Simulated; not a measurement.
# Ru2W: a trial structure relaxed

The task: take a trial cell of Ru2W to zero force and stress.

Method: DFT PBE, scalar-relativistic, plane waves, PAW.

## (1) Starting point

It takes space group Fm-3m (No. 225, cubic). Conventional cell: a = 5.771 Å, b = 5.771 Å, c = 5.771 Å, α = 90.00°, β = 90.00°, γ = 90.00°. Ru (site symmetry -43m) has 4 W at 2.50 Å as nearest neighbours. W (site symmetry m-3m) has 8 Ru at 2.50 Å as nearest neighbours.

Structure file:

```
CELL_PARAMETERS angstrom
0.00000 2.88528 2.88528
2.88528 0.00000 2.88528
2.88528 2.88528 0.00000
ATOMIC_POSITIONS crystal
Ru 0.25000 0.25000 0.25000
Ru 0.75000 0.75000 0.75000
W 0.00000 0.00000 0.00000
```

A structure generator made this guess: species swapped into a database cell of Al2Pt (Fm-3m, No. 225), with Ru on the Al sites and W on the Pt sites. The dimensions are guesses.

## (2) Probe: one point on a coarse mesh

input.yaml

```yaml
crystal:
  lattice:
    - [0.0, 2.8852774, 2.8852774]
    - [2.8852774, 0.0, 2.8852774]
    - [2.8852774, 2.8852774, 0.0]
  atoms:
    - { symbol: Ru, position: [0.25, 0.25, 0.25] }
    - { symbol: Ru, position: [0.75, 0.75, 0.75] }
    - { symbol: W, position: [0.0, 0.0, 0.0] }
basis:
  ecutwfc: 420
kpoints:
  mp_grid: { grid: [6, 6, 6] }
hamiltonian:
  xc: pbe
scf:
  occupations: { method: gaussian, width: 0.1 }
  lower_state_search: "off"
output:
  forces: true
  stress: true
  eigenvalues: true
```

Command:

```
> dft run input.yaml --threads 1 --pin off --max-ram 2560MiB --backend cpu --events-out ev --progress --plain --runs-dir out
```

Standard output, shortened:

```text
Warning: RAYON_NUM_THREADS=1 ignored (pool sized by the plan → 1); use --threads N
[...]
Pseudopotentials: kind: paw
Pseudopotential: Ru, paw, valence charge 16, recommended cutoff 420 eV (normal), Ru.paw
Pseudopotential: W, paw, valence charge 14, recommended cutoff 420 eV (normal), W.paw
Functional definition: PBE
[...]
Crystal: 3 atoms, lattice volume = 48.039 Å³
Basis set: ecut = 420 eV, 941 PW (Γ), exchange–correlation on 60×60×60 points (8 copies of the dense FFT grid, shifted against one another)
Bands: 28, of which v1, the nominal top of the filled ones, is band 23 counted from 1 (22 counted from 0)
Symmetry: 48 space group operations
Space group: Fm-3m (ITA 225), of the structure as read, at distance tolerance 3.6e-5 Å
k-points: 16 of 216
[...]
SCF iter   1: F=—  HF=-22140.542765 eV  |F-HF|=—  |Δ(HF+E_count)|=         —  Δρ=6.90e-3  dr2=1.17e-2  ethr=1.77e-3  ⟨swp⟩=5.7  Hψ=1908  notcnv=0
[...]
SCF iter   6: F=-22140.543809 eV  HF=-22140.543809 eV  |F-HF|=5.91e-8  |Δ(HF+E_count)|=   1.84e-6  Δρ=9.34e-6  dr2=5.43e-8  ethr=2.17e-10  ⟨swp⟩=5.5  Hψ=2109  notcnv=0
[...]
SCF converged after 6 iterations
Free energy (F): -22140.543809 eV
[...]
E sigma→0 (E₀):  -22140.535290 eV
Entropy (-TS):   -0.017038 eV (-5.679 meV/atom)
Fermi energy:    19.956760 eV
[...]
--- Forces (eV/Å), atoms counted from 1 ---
  atom   1  Ru    -0.00000000     0.00000000     0.00000000
  atom   2  Ru     0.00000000     0.00000000     0.00000000
  atom   3  W     -0.00000000     0.00000000     0.00000000
[...]
--- Stress (GPa, compression-positive) ---
       18.288030      -0.000000       0.000000
       -0.000000      18.288030      -0.000000
        0.000000      -0.000000      18.288030
  P = ⅓ Tr σ = 18.2880 GPa (182.880 kbar)
--- Band table (eV; the first three rows and the last of 16) ---
[...]
```

Wall time 1.5 s (1 thread of Arm Neoverse V1, shared host); peak memory 0.3 GiB.

Read-out: pressure 18.3 GPa, largest force 0.00 eV/Å, gap on this mesh none (metal). A guess like this is first relaxed loosely on the coarse mesh.

## (3) A loose first relaxation

input.yaml, as its differences from that of step 2:

```diff
@@ -22 +22,6 @@
   eigenvalues: true
+relax:
+  adjacent_minimum: "off"
+  f_tol: 0.04
+  max_steps: 70
+  cell: { stress_tol: 0.4 }
```

Command:

```
> dft run input.yaml --threads 1 --pin off --max-ram 2560MiB --backend cpu --events-out ev --progress --plain --runs-dir out
```

Standard output:

```text
Warning: RAYON_NUM_THREADS=1 ignored (pool sized by the plan → 1); use --threads N
Engine: dft, aarch64-unknown-linux-gnu
[... 4 set-up lines as earlier in the session ...]
  parameter kappa = 0.804
  parameter beta = 0.06672455060314922
  exchange = pbe_x(kappa = kappa, mu = beta*pi^2/3)
  correlation = pbe_c(beta = beta)
Crystal: 3 atoms, lattice volume = 48.039 Å³
Basis set: ecut = 420 eV, 941 PW (Γ), exchange–correlation on 60×60×60 points (8 copies of the dense FFT grid, shifted against one another)
Bands: 28, of which v1, the nominal top of the filled ones, is band 23 counted from 1 (22 counted from 0)
[... 2 set-up lines as earlier in the session ...]
k-points: 16 of 216
Non-local potential: Ru, projectors of the file, l = 0: 3, l = 1: 2, l = 2: 2, l = 3: 1
Non-local potential: W, projectors of the file, l = 0: 3, l = 1: 2, l = 2: 2, l = 3: 1
PAW form: soft (Blöchl's): semilocal exchange-correlation on the pseudo side does not see the compensation charge
PAW one-centre angular grid: Ru, 590 points (default); XC on 64 Gauss nodes
PAW one-centre angular grid: W, 590 points (default); XC on 64 Gauss nodes
Initial density: superposition of atomic densities (neutral atoms: chi_scale 0, normalization atom), corrected by the library's trained network
Initial wavefunctions: pseudopotential atomic-orbital guess
Functional: x = pbe(κ = 0.804, μ = 0.2195149727645171), c = pbe(β = 0.06672455060314922)
SCF iter   1: F=—  HF=-22140.542765 eV  |F-HF|=—  |Δ(HF+E_count)|=         —  Δρ=6.90e-3  dr2=1.17e-2  ethr=1.77e-3  ⟨swp⟩=5.7  Hψ=1908  notcnv=0
preconditioner: auto → LDOS  [metal: Δε(μ)=0.056 eV  Ē_g=5.069 eV  σ=0.100 eV  W_gap=0.30  n_scr=14 (ndim 8)  ℏωp=25.1 eV  f_vac=0.012  D(μ)=3.38/eV (n_scr^D=26)  β→1.0]
SCF iter   2: F=—  HF=-22140.543913 eV  |F-HF|=—  |Δ(HF+E_count)|=   1.15e-3  Δρ=1.67e-3  dr2=1.74e-3  ethr=2.55e-5  ⟨swp⟩=2.0  Hψ=710  notcnv=0
preconditioner: auto → Kerker (q_TF=auto, 2.709 Å⁻¹)  [metal: Δε(μ)=0.070 eV  Ē_g=5.061 eV  σ=0.100 eV  W_gap=0.37  n_scr=14 (ndim 8)  ℏωp=25.1 eV  f_vac=0.007  D(μ)=3.42/eV (n_scr^D=26)  β→0.5]
SCF iter   3: F=—  HF=-22140.543745 eV  |F-HF|=—  |Δ(HF+E_count)|=   1.68e-4  Δρ=7.70e-4  dr2=3.69e-4  ethr=3.79e-6  ⟨swp⟩=2.0  Hψ=675  notcnv=0
SCF iter   4: F=—  HF=-22140.543782 eV  |F-HF|=—  |Δ(HF+E_count)|=   3.72e-5  Δρ=3.03e-4  dr2=5.19e-5  ethr=8.02e-7  ⟨swp⟩=1.8  Hψ=520  notcnv=0
SCF iter   5: F=—  HF=-22140.543807 eV  |F-HF|=—  |Δ(HF+E_count)|=   2.51e-5  Δρ=5.13e-5  dr2=1.12e-6  ethr=1.13e-7  ⟨swp⟩=2.0  Hψ=569  notcnv=0
SCF iter   6: F=-22140.543809 eV  HF=-22140.543809 eV  |F-HF|=5.90e-8  |Δ(HF+E_count)|=   1.84e-6  Δρ=9.33e-6  dr2=5.43e-8  ethr=2.17e-10  ⟨swp⟩=5.5  Hψ=2063  notcnv=0
SCF 1 converged in 6 iterations: F = -22140.543809 eV  dr2 = 5.43e-8
relax step   1: F+E_penalty+E_count = -22140.54380891 eV  Δ(F+E_penalty+E_count) = +0.000e0 eV  max|allowed force component| = 1.850e-17 eV/Å  Δτ_max = 0.0000 Å  P = +18.288 GPa  Ω = 48.039 Å³  (6 SCF iters, dr2 threshold 1.00e-7 eV, accepted)
Crystal: 3 atoms, lattice volume = 54.646 Å³
Basis set: ecut = 420 eV, 1067 PW (Γ), exchange–correlation on 60×60×60 points (8 copies of the dense FFT grid, shifted against one another)
Initial density: handed on by an earlier stage of this run
Initial wavefunctions: those handed on with the density
iter 1 solved again at ethr=8.02e-4 eV; its pass at ethr=3.10e-3 eV (dr2=3.69e-1 eV) is discarded
SCF iter   1: F=—  HF=-22140.649079 eV  |F-HF|=—  |Δ(HF+E_count)|=         —  Δρ=1.84e-2  dr2=3.66e-1  ethr=8.02e-4  ⟨swp⟩=1.0  Hψ=2350  notcnv=0
preconditioner: auto → LDOS  [metal: Δε(μ)=0.045 eV  Ē_g=4.393 eV  σ=0.100 eV  W_gap=0.25  n_scr=14 (ndim 8)  ℏωp=23.6 eV  f_vac=0.021  D(μ)=4.04/eV (n_scr^D=58)  β→1.0]
SCF iter   2: F=—  HF=-22140.625161 eV  |F-HF|=—  |Δ(HF+E_count)|=   2.39e-2  Δρ=1.37e-2  dr2=1.58e-1  ethr=7.96e-4  ⟨swp⟩=2.0  Hψ=695  notcnv=0
SCF iter   3: F=—  HF=-22140.610526 eV  |F-HF|=—  |Δ(HF+E_count)|=   1.46e-2  Δρ=1.80e-3  dr2=2.73e-3  ethr=3.44e-4  ⟨swp⟩=2.1  Hψ=646  notcnv=0  defer=1
SCF iter   4: F=—  HF=-22140.610354 eV  |F-HF|=—  |Δ(HF+E_count)|=   1.72e-4  Δρ=3.19e-4  dr2=6.92e-5  ethr=5.94e-6  ⟨swp⟩=1.6  Hψ=640  notcnv=0  defer=1
SCF iter   5: F=—  HF=-22140.610354 eV  |F-HF|=—  |Δ(HF+E_count)|=   3.09e-7  Δρ=8.13e-5  dr2=4.87e-6  ethr=1.51e-7  ⟨swp⟩=2.0  Hψ=764  notcnv=0  defer=1
SCF iter   6: F=-22140.610355 eV  HF=-22140.610355 eV  |F-HF|=1.63e-8  |Δ(HF+E_count)|=   5.92e-7  Δρ=1.48e-5  dr2=1.57e-7  ethr=6.52e-10  ⟨swp⟩=4.2  Hψ=1909  notcnv=0
SCF 2 converged in 6 iterations: F = -22140.610355 eV  dr2 = 1.57e-7
relax step   2: F+E_penalty+E_count = -22140.61035491 eV  Δ(F+E_penalty+E_count) = -6.655e-2 eV  max|allowed force component| = 5.628e-17 eV/Å  Δτ_max = 0.0000 Å  P = -11.581 GPa  Ω = 54.646 Å³  energy of the carried Pulay correction = -3.156e-3 eV  (6 SCF iters, dr2 threshold 3.00e-7 eV, accepted)
Crystal: 3 atoms, lattice volume = 51.880 Å³
Basis set: ecut = 420 eV, 965 PW (Γ), exchange–correlation on 60×60×60 points (8 copies of the dense FFT grid, shifted against one another)
iter 1 solved again at ethr=1.08e-4 eV; its pass at ethr=3.10e-3 eV (dr2=4.98e-2 eV) is discarded
SCF iter   1: F=—  HF=-22140.733159 eV  |F-HF|=—  |Δ(HF+E_count)|=         —  Δρ=7.09e-3  dr2=4.92e-2  ethr=1.08e-4  ⟨swp⟩=1.2  Hψ=2054  notcnv=0
preconditioner: auto → Kerker (q_TF=auto, 2.674 Å⁻¹)  [metal: Δε(μ)=0.016 eV  Ē_g=4.610 eV  σ=0.100 eV  W_gap=0.09  n_scr=14 (ndim 8)  ℏωp=24.2 eV  f_vac=0.008  D(μ)=4.74/eV (n_scr^D=58)]
SCF iter   2: F=—  HF=-22140.729364 eV  |F-HF|=—  |Δ(HF+E_count)|=   3.80e-3  Δρ=3.53e-3  dr2=1.25e-2  ethr=1.07e-4  ⟨swp⟩=1.0  Hψ=448  notcnv=0
SCF iter   3: F=—  HF=-22140.728111 eV  |F-HF|=—  |Δ(HF+E_count)|=   1.25e-3  Δρ=4.47e-4  dr2=1.80e-4  ethr=2.71e-5  ⟨swp⟩=1.7  Hψ=471  notcnv=0
SCF iter   4: F=—  HF=-22140.728103 eV  |F-HF|=—  |Δ(HF+E_count)|=   7.67e-6  Δρ=1.37e-4  dr2=1.70e-5  ethr=3.92e-7  ⟨swp⟩=2.0  Hψ=748  notcnv=0
SCF iter   5: F=—  HF=-22140.728105 eV  |F-HF|=—  |Δ(HF+E_count)|=   2.05e-6  Δρ=5.38e-5  dr2=2.44e-6  ethr=3.69e-8  ⟨swp⟩=2.0  Hψ=604  notcnv=0
SCF iter   6: F=-22140.728106 eV  HF=-22140.728106 eV  |F-HF|=1.93e-8  |Δ(HF+E_count)|=   5.02e-7  Δρ=1.74e-5  dr2=1.52e-7  ethr=6.52e-10  ⟨swp⟩=3.9  Hψ=1927  notcnv=0
SCF 3 converged in 6 iterations: F = -22140.728106 eV  dr2 = 1.52e-7
relax step   3: F+E_penalty+E_count = -22140.72810584 eV  Δ(F+E_penalty+E_count) = -1.178e-1 eV  max|allowed force component| = 1.064e-16 eV/Å  Δτ_max = 0.0000 Å  P = -1.444 GPa  Ω = 51.880 Å³  energy of the carried Pulay correction = -1.885e-3 eV  (6 SCF iters, dr2 threshold 3.00e-7 eV, accepted)
Crystal: 3 atoms, lattice volume = 51.508 Å³
iter 1 solved again at ethr=2.20e-6 eV; its pass at ethr=3.10e-3 eV (dr2=1.01e-3 eV) is discarded
SCF iter   1: F=—  HF=-22140.729910 eV  |F-HF|=—  |Δ(HF+E_count)|=         —  Δρ=9.92e-4  dr2=9.74e-4  ethr=2.20e-6  ⟨swp⟩=2.1  Hψ=2020  notcnv=0
preconditioner: auto → Kerker (q_TF=auto, 2.677 Å⁻¹)  [metal: Δε(μ)=0.078 eV  Ē_g=4.664 eV  σ=0.100 eV  W_gap=0.41  n_scr=14 (ndim 8)  ℏωp=24.3 eV  f_vac=0.009  D(μ)=4.42/eV (n_scr^D=58)]
SCF iter   2: F=—  HF=-22140.729836 eV  |F-HF|=—  |Δ(HF+E_count)|=   7.42e-5  Δρ=4.92e-4  dr2=2.48e-4  ethr=2.12e-6  ⟨swp⟩=1.0  Hψ=448  notcnv=0
SCF iter   3: F=—  HF=-22140.729801 eV  |F-HF|=—  |Δ(HF+E_count)|=   3.43e-5  Δρ=6.12e-5  dr2=3.56e-6  ethr=5.39e-7  ⟨swp⟩=1.8  Hψ=472  notcnv=0
SCF iter   4: F=—  HF=-22140.729801 eV  |F-HF|=—  |Δ(HF+E_count)|=   8.58e-8  Δρ=2.05e-5  dr2=4.05e-7  ethr=7.74e-9  ⟨swp⟩=2.1  Hψ=700  notcnv=0
iter 5 did not close the SCF: its close was put off for the readings that it lacked (scf_convergence_deferred on its scf_iter line)
SCF iter   5: F=-22140.729801 eV  HF=-22140.729801 eV  |F-HF|=9.74e-9  |Δ(HF+E_count)|=   6.87e-8  Δρ=5.74e-6  dr2=2.40e-8  ethr=8.80e-10  ⟨swp⟩=2.0  Hψ=601  notcnv=0
SCF iter   6: F=-22140.729801 eV  HF=-22140.729801 eV  |F-HF|=1.04e-9  |Δ(HF+E_count)|=   1.30e-8  Δρ=1.66e-6  dr2=2.15e-9  ethr=5.21e-11  ⟨swp⟩=2.0  Hψ=1380  notcnv=0
SCF 4 converged in 6 iterations: F = -22140.729801 eV  dr2 = 2.15e-9
relax step   4: F+E_penalty+E_count = -22140.72980149 eV  Δ(F+E_penalty+E_count) = -1.696e-3 eV  max|allowed force component| = 1.079e-16 eV/Å  Δτ_max = 0.0000 Å  P = +0.143 GPa  Ω = 51.508 Å³  energy of the carried Pulay correction = -1.709e-3 eV  (6 SCF iters, dr2 threshold 3.00e-7 eV, accepted)
Initial wavefunctions: pseudopotential atomic-orbital guess (no wavefunctions were taken with the density)
iter 1 solved again at ethr=4.17e-8 eV; its pass at ethr=3.10e-3 eV (dr2=1.92e-5 eV) is discarded
SCF iter   1: F=—  HF=-22140.731040 eV  |F-HF|=—  |Δ(HF+E_count)|=         —  Δρ=2.81e-4  dr2=2.97e-6  ethr=4.17e-8  ⟨swp⟩=3.4  Hψ=3202  notcnv=0
preconditioner: auto → Kerker (q_TF=auto, 2.677 Å⁻¹)  [metal: Δε(μ)=0.082 eV  Ē_g=4.667 eV  σ=0.100 eV  W_gap=0.43  n_scr=14 (ndim 8)  ℏωp=24.3 eV  f_vac=0.009  D(μ)=4.38/eV (n_scr^D=58)]
SCF iter   2: F=—  HF=-22140.731138 eV  |F-HF|=—  |Δ(HF+E_count)|=   9.78e-5  Δρ=1.46e-4  dr2=7.97e-7  ethr=6.46e-9  ⟨swp⟩=1.0  Hψ=448  notcnv=0
SCF iter   3: F=—  HF=-22140.731171 eV  |F-HF|=—  |Δ(HF+E_count)|=   3.36e-5  Δρ=4.56e-6  dr2=3.51e-9  ethr=1.73e-9  ⟨swp⟩=2.1  Hψ=651  notcnv=0
iter 4 did not close the SCF: its close was put off for the readings that it lacked (scf_convergence_deferred on its scf_iter line)
SCF iter   4: F=-22140.731171 eV  HF=-22140.731171 eV  |F-HF|=9.46e-11  |Δ(HF+E_count)|=   2.91e-9  Δρ=8.59e-7  dr2=2.98e-10  ethr=7.63e-12  ⟨swp⟩=2.3  Hψ=638  notcnv=0
iter 5 did not close the SCF: its close was put off for the readings that it lacked (scf_convergence_deferred on its scf_iter line)
SCF iter   5: F=-22140.731171 eV  HF=-22140.731171 eV  |F-HF|=7.28e-12  |Δ(HF+E_count)|=  2.55e-11  Δρ=8.56e-8  dr2=1.43e-12  ethr=1.00e-12  ⟨swp⟩=2.1  Hψ=675  notcnv=0
SCF iter   6: F=-22140.731171 eV  HF=-22140.731171 eV  |F-HF|=0.00e0  |Δ(HF+E_count)|=  7.28e-12  Δρ=2.65e-8  dr2=2.14e-13  ethr=1.00e-12  ⟨swp⟩=2.0  Hψ=1178  notcnv=0
SCF 5 converged in 6 iterations: F = -22140.731171 eV  dr2 = 2.14e-13
relax step   5: F+E_penalty+E_count = -22140.73117114 eV  Δ(F+E_penalty+E_count) = -1.370e-3 eV  max|allowed force component| = 1.072e-16 eV/Å  Δτ_max = 0.0000 Å  P = +0.120 GPa  Ω = 51.508 Å³  stress off target by 1.20e-1 GPa  SCF on the basis re-selected at this cell (its energy is not comparable with the rows above)  (6 SCF iters)
basis re-selected at this cell: Δ(F+E_penalty+E_count) = -1.370e-3 eV, ΔP = -0.023 GPa vs the last step (what re-selecting the basis moved, of the pressure what is left beyond the Pulay correction that the steps carried, after the strain that the cell walked since its last selection, with what the two solves' SCF thresholds leave and, on support functions, any second-order correction that the steps lacked; it is no measure of the basis error at this ecutwfc). This SCF's stress stands 1.20e-1 GPa from its target on what of the cell is left free (relax.cell.stress_tol is 4.00e-1 GPa) and its largest allowed force component is 1.07e-16 eV/Å (relax.f_tol is 4.00e-2 eV/Å): within both
SCF converged after 6 iterations
Free energy (F): -22140.731171 eV
Harris-Foulkes:  -22140.731171 eV  (|F-HF|=0.00e0)
Internal energy: -22140.709280 eV  (E = F + TS)
E sigma→0 (E₀):  -22140.720226 eV
Entropy (-TS):   -0.021891 eV (-7.297 meV/atom)
Fermi energy:    18.269093 eV
--- Per-component energies (eV) ---
  E_band       = -390.344000
  E_kinetic    = 1478.258050
  E_local      = -4055.816410  (includes V_loc(G=0)·N_el)
  E_nonlocal   = 690.423428
  E_hartree    = 1390.765603
  E_xc         = -645.909541
  E_vxc        = -714.323409  (∫ρ·V_xc dr)
  E_paw        = -15485.353259  (= ΣΔE_a)
  E_vpaw       = -570.416453  (= ΣTr[D̂ρ^β])
  E_aug_tail   = -0.000411  (compensation charges beyond the density's cutoff)
  E_ewald      = -5513.076742
  E_smearing   = -0.021891  (= −TS)
  E_closure    = -0.000000  (closes the sum)
  Σ components = -22140.731171   (vs F -22140.731171, Δ=0.00e0)
--- Forces (eV/Å), atoms counted from 1 ---
  atom   1  Ru    -0.00000000    -0.00000000    -0.00000000
  atom   2  Ru     0.00000000     0.00000000     0.00000000
  atom   3  W     -0.00000000     0.00000000    -0.00000000
  max |Σ_I F_I| component: 6.94e-18 eV/Å
--- Stress (GPa, compression-positive) ---
        0.119884       0.000000      -0.000000
        0.000000       0.119884       0.000000
       -0.000000       0.000000       0.119884
  P = ⅓ Tr σ = 0.1199 GPa (1.199 kbar)
--- Band table (eV; the first three rows and the last of 16) ---
  k-point 0: bands = ["-55.7307", "-53.9277", "-53.8902", "-24.0456", "-24.0456", "-24.0456", "-23.9010", "-23.9010", "-23.9010", "-19.9429", "-19.9429", "-19.9429", "11.1919", "13.5354", "13.5354", "15.3776", "15.3776", "15.3776", "16.0637", "16.0637", "16.0637", "19.6973", "19.6973", "19.7921", "19.7921", "19.7921", "21.1511", "21.1511"]
  k-point 1: bands = ["-55.7280", "-53.9273", "-53.8938", "-24.0522", "-24.0399", "-24.0399", "-23.9116", "-23.9116", "-23.8930", "-19.9456", "-19.9368", "-19.9368", "11.6470", "13.7650", "13.7650", "14.9089", "15.3078", "15.3078", "16.1555", "16.1555", "16.6233", "18.8109", "18.8109", "18.8439", "20.4340", "20.4340", "21.0117", "21.0117"]
  k-point 2: bands = ["-55.7227", "-53.9241", "-53.9035", "-24.0341", "-24.0237", "-24.0237", "-23.9375", "-23.9375", "-23.9101", "-19.9489", "-19.9245", "-19.9245", "12.7979", "14.3928", "14.3928", "14.6895", "15.1190", "15.1190", "16.3870", "16.3870", "16.4712", "17.7157", "17.7157", "17.7990", "20.4071", "20.4071", "21.2517", "21.2517"]
  k-point 15: bands = ["-55.7165", "-53.9222", "-53.9129", "-24.1486", "-24.0759", "-24.0677", "-23.9206", "-23.8397", "-23.8275", "-19.9681", "-19.9160", "-19.8918", "13.7187", "13.7972", "14.1921", "14.7478", "15.2656", "15.7211", "16.0539", "16.8722", "17.1376", "17.7597", "18.0244", "18.8559", "20.1225", "20.8544", "21.1900", "21.9950"]
--- Relaxed structure (4 steps of the walk, 4 accepted, 1 SCFs on fresh bases) ---
  F+E_penalty+E_count = -22140.73117114 eV   max|allowed force component| = 1.072e-16 eV/Å   (the final SCF, on the basis selected at the relaxed cell)
  cell:  # Å, volume = 51.5082 Å³
    - [3.184607520559737e-35, 2.9531270284533395, 2.9531270284533395]
    - [2.9531270284533395, -1.3502735887173315e-33, 2.9531270284533395]
    - [2.9531270284533395, 2.9531270284533395, 6.178138589885903e-34]
  atoms:
    - { symbol: Ru, position: [0.25, 0.25, 0.25] }
    - { symbol: Ru, position: [0.75, 0.75, 0.75] }
    - { symbol: W, position: [4.711158351485363e-34, -4.073206721320584e-34, -3.2389009960857887e-34] }
```

It took 8.1 s on 1 thread of Arm Neoverse V1, shared host; peak memory 0.32 GiB.

Relaxation path:

| step | energy from step 1 (eV/cell) | largest force component (eV/Å) | pressure (GPa) | volume (Å³) |
| --- | --- | --- | --- | --- |
| 1 | 0.0000 | 0.0000 | 18.29 | 48.04 |
| 2 | -0.0665 | 0.0000 | -11.58 | 54.65 |
| 3 | -0.1843 | 0.0000 | -1.44 | 51.88 |
| 4 | -0.1860 | 0.0000 | 0.14 | 51.51 |
| 5 | -0.1874 | 0.0000 | 0.12 | 51.51 |

Step 1 is the start. Step 5 repeats the geometry before it on a plane-wave basis chosen anew for that cell, so its energy need not be comparable with the rows above.

Lengths and angles in the start's conventional setting:

|  | before | after | change |
| --- | --- | --- | --- |
| a (Å) | 5.771 | 5.906 | +2.4 % |
| b (Å) | 5.771 | 5.906 | +2.4 % |
| c (Å) | 5.771 | 5.906 | +2.4 % |
| volume (Å³/atom) | 16.01 | 17.17 | +7.2 % |
| shortest distance (Å) | 2.499 | 2.557 | +2.4 % |
| space group (0.01 Å) | Fm-3m | Fm-3m | same |

Forces and stress were held to the start's 48 operations: a distortion of lower symmetry was not tested.

## (4) Spin check on a coarse mesh

input.yaml

```yaml
crystal:
  lattice:
    - [0.0, 2.9531270285, 2.9531270285]
    - [2.9531270285, 0.0, 2.9531270285]
    - [2.9531270285, 2.9531270285, 0.0]
  atoms:
    - { symbol: Ru, position: [0.25, 0.25, 0.25], spin: 1.0 }
    - { symbol: Ru, position: [0.75, 0.75, 0.75], spin: 1.0 }
    - { symbol: W, position: [0.0, 0.0, 0.0] }
basis:
  ecutwfc: 420
kpoints:
  mp_grid: { grid: [6, 6, 6] }
hamiltonian:
  xc: pbe
scf:
  occupations: { method: gaussian, width: 0.1 }
  lower_state_search: "off"
output:
  forces: true
  stress: true
  eigenvalues: true
  populations: true
magnetization:
  spin_polarized: true
```

Command:

```
> dft run input.yaml --threads 1 --pin off --max-ram 2560MiB --backend cpu --events-out ev --progress --plain --runs-dir out
```

Standard output, shortened:

```text
[...]
SCF converged after 16 iterations
Magnetization: 0.0000 μB (23.0000 up, 23.0000 down)
Absolute magnetization: 0.0000 μB (∫|ρ↑−ρ↓|, with the PAW one-centre terms)
Spin contamination: 0.0000 ħ² per cell (⟨S²⟩ above its minimum at these occupations)
Per-site moments (μB) at R_I (Å): [(1.3225019925103464e-7, 1.0549617487544238), (1.3225019915473208e-7, 1.0549617487544236), (2.1593455959622922e-6, 1.0549617487544236)]
Free energy (F): -22140.731171 eV
[...]
E sigma→0 (E₀):  -22140.720226 eV
Entropy (-TS):   -0.021891 eV (-7.297 meV/atom)
Fermi energy:    18.269087 eV
[...]
--- Forces (eV/Å), atoms counted from 1 ---
  atom   1  Ru    -0.00000000     0.00000000     0.00000000
  atom   2  Ru    -0.00000000    -0.00000000    -0.00000000
  atom   3  W     -0.00000000    -0.00000000    -0.00000000
[...]
--- Stress (GPa, compression-positive) ---
        0.119879      -0.000000      -0.000000
       -0.000000       0.119879      -0.000000
        0.000000       0.000000       0.119879
  P = ⅓ Tr σ = 0.1199 GPa (1.199 kbar)
--- Band table (eV; the first three rows and the last of 32) ---
[...]
--- Löwdin populations: 3 sites ---
  site symbol       q [e]    m [muB]
     0     Ru     16.1009     0.0000
     1     Ru     16.1009     0.0000
     2      W     13.5904     0.0000
  spilling = 0.004517 (of n_electrons = 46.000000)
```

Wall time 5.8 s (1 thread of Arm Neoverse V1, shared host); peak memory 0.32 GiB.

Per atom:

```
atom  Löwdin electrons
 Ru1             16.10
 Ru2             16.10
  W3             13.59
```

The Löwdin counts miss 0.21 of the 46 electrons, which the atomic orbitals do not span, so they are no charges.

The same cell is solved with trial moments on Ru. The largest site moment that stays is 0.00 μB and the cell's total 0.00 μB. The workflow keeps spin only above 0.25 μB on a site, so the next run goes without spin.

(Continued in part 2 of 2.)
